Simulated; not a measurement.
**RuSiH2+ (doublet): wave-function methods side by side at a displaced geometry (v2), def2-SVP**

The task here is to estimate one member of a computed series from the others.

Program: an electronic-structure code, Gaussian basis. Level of theory: def2-SVP, core rule «outside noble gas», up to 9 orbitals frozen. These are calculated values, not measurements.

Plan: UHF; CCSD(T) on ROHF; CCSD(T) on UHF; CISD; CCSDT(Q) on UHF; CASSCF and MRCISD+Q, 9 electrons in 9 orbitals; CASSCF and NEVPT2, 9 electrons in 9 orbitals.

13 further runs of the same task are left out: 5 that didn't finish, 8 set aside as unsound or not needed.

### The geometry

The geometry is a PBE0/def2-TZVP stationary point (not a proven minimum) with its atoms shifted at random (size 0.100 Å). No spin-orbit coupling is included. Elements past krypton take def2 core potentials.

4 atoms, charge 1, spin multiplicity 2.

Atoms are counted from 1 here; the program's logs count them from 0.

Bond lengths: Ru1–Si2 2.202 Å, Si2–H3 1.467 Å, Si2–H4 1.562 Å. Angles: Ru1–Si2–H3 125.4°, Ru1–Si2–H4 121.5°, H3–Si2–H4 111.3°.

As a file:

```
Ru    0.03602   -0.00100    0.51688
Si   -0.12885    0.00737   -1.67893
H    -0.05223    1.19725   -2.53306
H     0.03087   -1.30262   -2.51484
```

Set-up of the first run:

The input, in.yaml:

```yaml
crystal:
  periodic: [false, false, false]
  atoms:
    - {symbol: Ru, position_ang: [0.036019, -0.000999, 0.516884]}
    - {symbol: Si, position_ang: [-0.128855, 0.007375, -1.678925]}
    - {symbol: H, position_ang: [-0.052234, 1.197255, -2.533056]}
    - {symbol: H, position_ang: [0.030874, -1.302622, -2.514842]}
basis:
  gaussian: {orbitals: def2-SVP}
total_charge: 1
magnetization: {spin_polarized: true, initial_magnetization: 1}
hamiltonian: {xc: hf}
output: {orbitals: {seedname: orbitals}}
```

Started as:

```
$ dft run in.yaml --threads 1 --pin off --events-out ev --progress --plain --max-ram 2393MiB
```

Among the steps run: UHF; CCSD(T) on ROHF; CCSD(T) on UHF; CISD; CCSDT(Q) on UHF; CASSCF and MRCISD+Q, 9 electrons in 9 orbitals; CASSCF and NEVPT2, 9 electrons in 9 orbitals.

One of the session's tables, all rows but one given; the rest of the session is left out.

```
         method  from UCCSDT(Q) (kcal/mol)
           ROHF                    +206.26
            UHF                    +190.04
           RMP2                          ?
           UMP2                     +42.42
           CISD                     +49.35
          RCCSD                     +27.10
          UCCSD                     +17.98
       RCCSD(T)                     +17.88
       UCCSD(T)                      +7.63
         UCCSDT                      +1.92
      UCCSDT(Q)                          0
CASSCF frontier                    +146.57
NEVPT2 frontier                     +39.75
```

**Question.** Estimate the row for RMP2.

The run gave: from UCCSDT(Q) (kcal/mol): +51.00. In the column «from UCCSDT(Q) (kcal/mol)» it lies between CISD (+49.35) and CASSCF frontier (+146.57).

Not comparable, so not listed: CASSCF and MRCISD+Q, 9 electrons in 9 orbitals (they don't share determinant, frozen orbitals or solution with the rows shown, or repeat one).

To keep in mind: The determinant is far from a pure spin state, so its energy mixes those of several spin states (harmless only where they are near-degenerate, as at dissociation). The program flags RCCSD(T), UCCSD(T), UCCSDT(Q) as in doubt, so the zero of the table is itself unsure. Warnings: spin contamination; coupled cluster took another determinant than the lowest; large T1 diagnostic. Restricted and unrestricted rows rest on different reference determinants; where their highest levels disagree by more than a few hundredths of an eV, they describe different states and don't form one ladder. Warnings in the runs' records: large orbital response, passed over end.

Time and hardware: 7 timed runs behind this (inputs of 4 atoms) took 19 s to 15 min of wall time each (median 84 s), on one thread of Arm Neoverse V1. Of these: CCSD(T)/def2-SVP (2 runs), 1.8 to 2.1 min each; CCSDT(Q)/def2-SVP, 15 min. Each time covers all that its run computed. The hosts were shared, and the program was a development build.
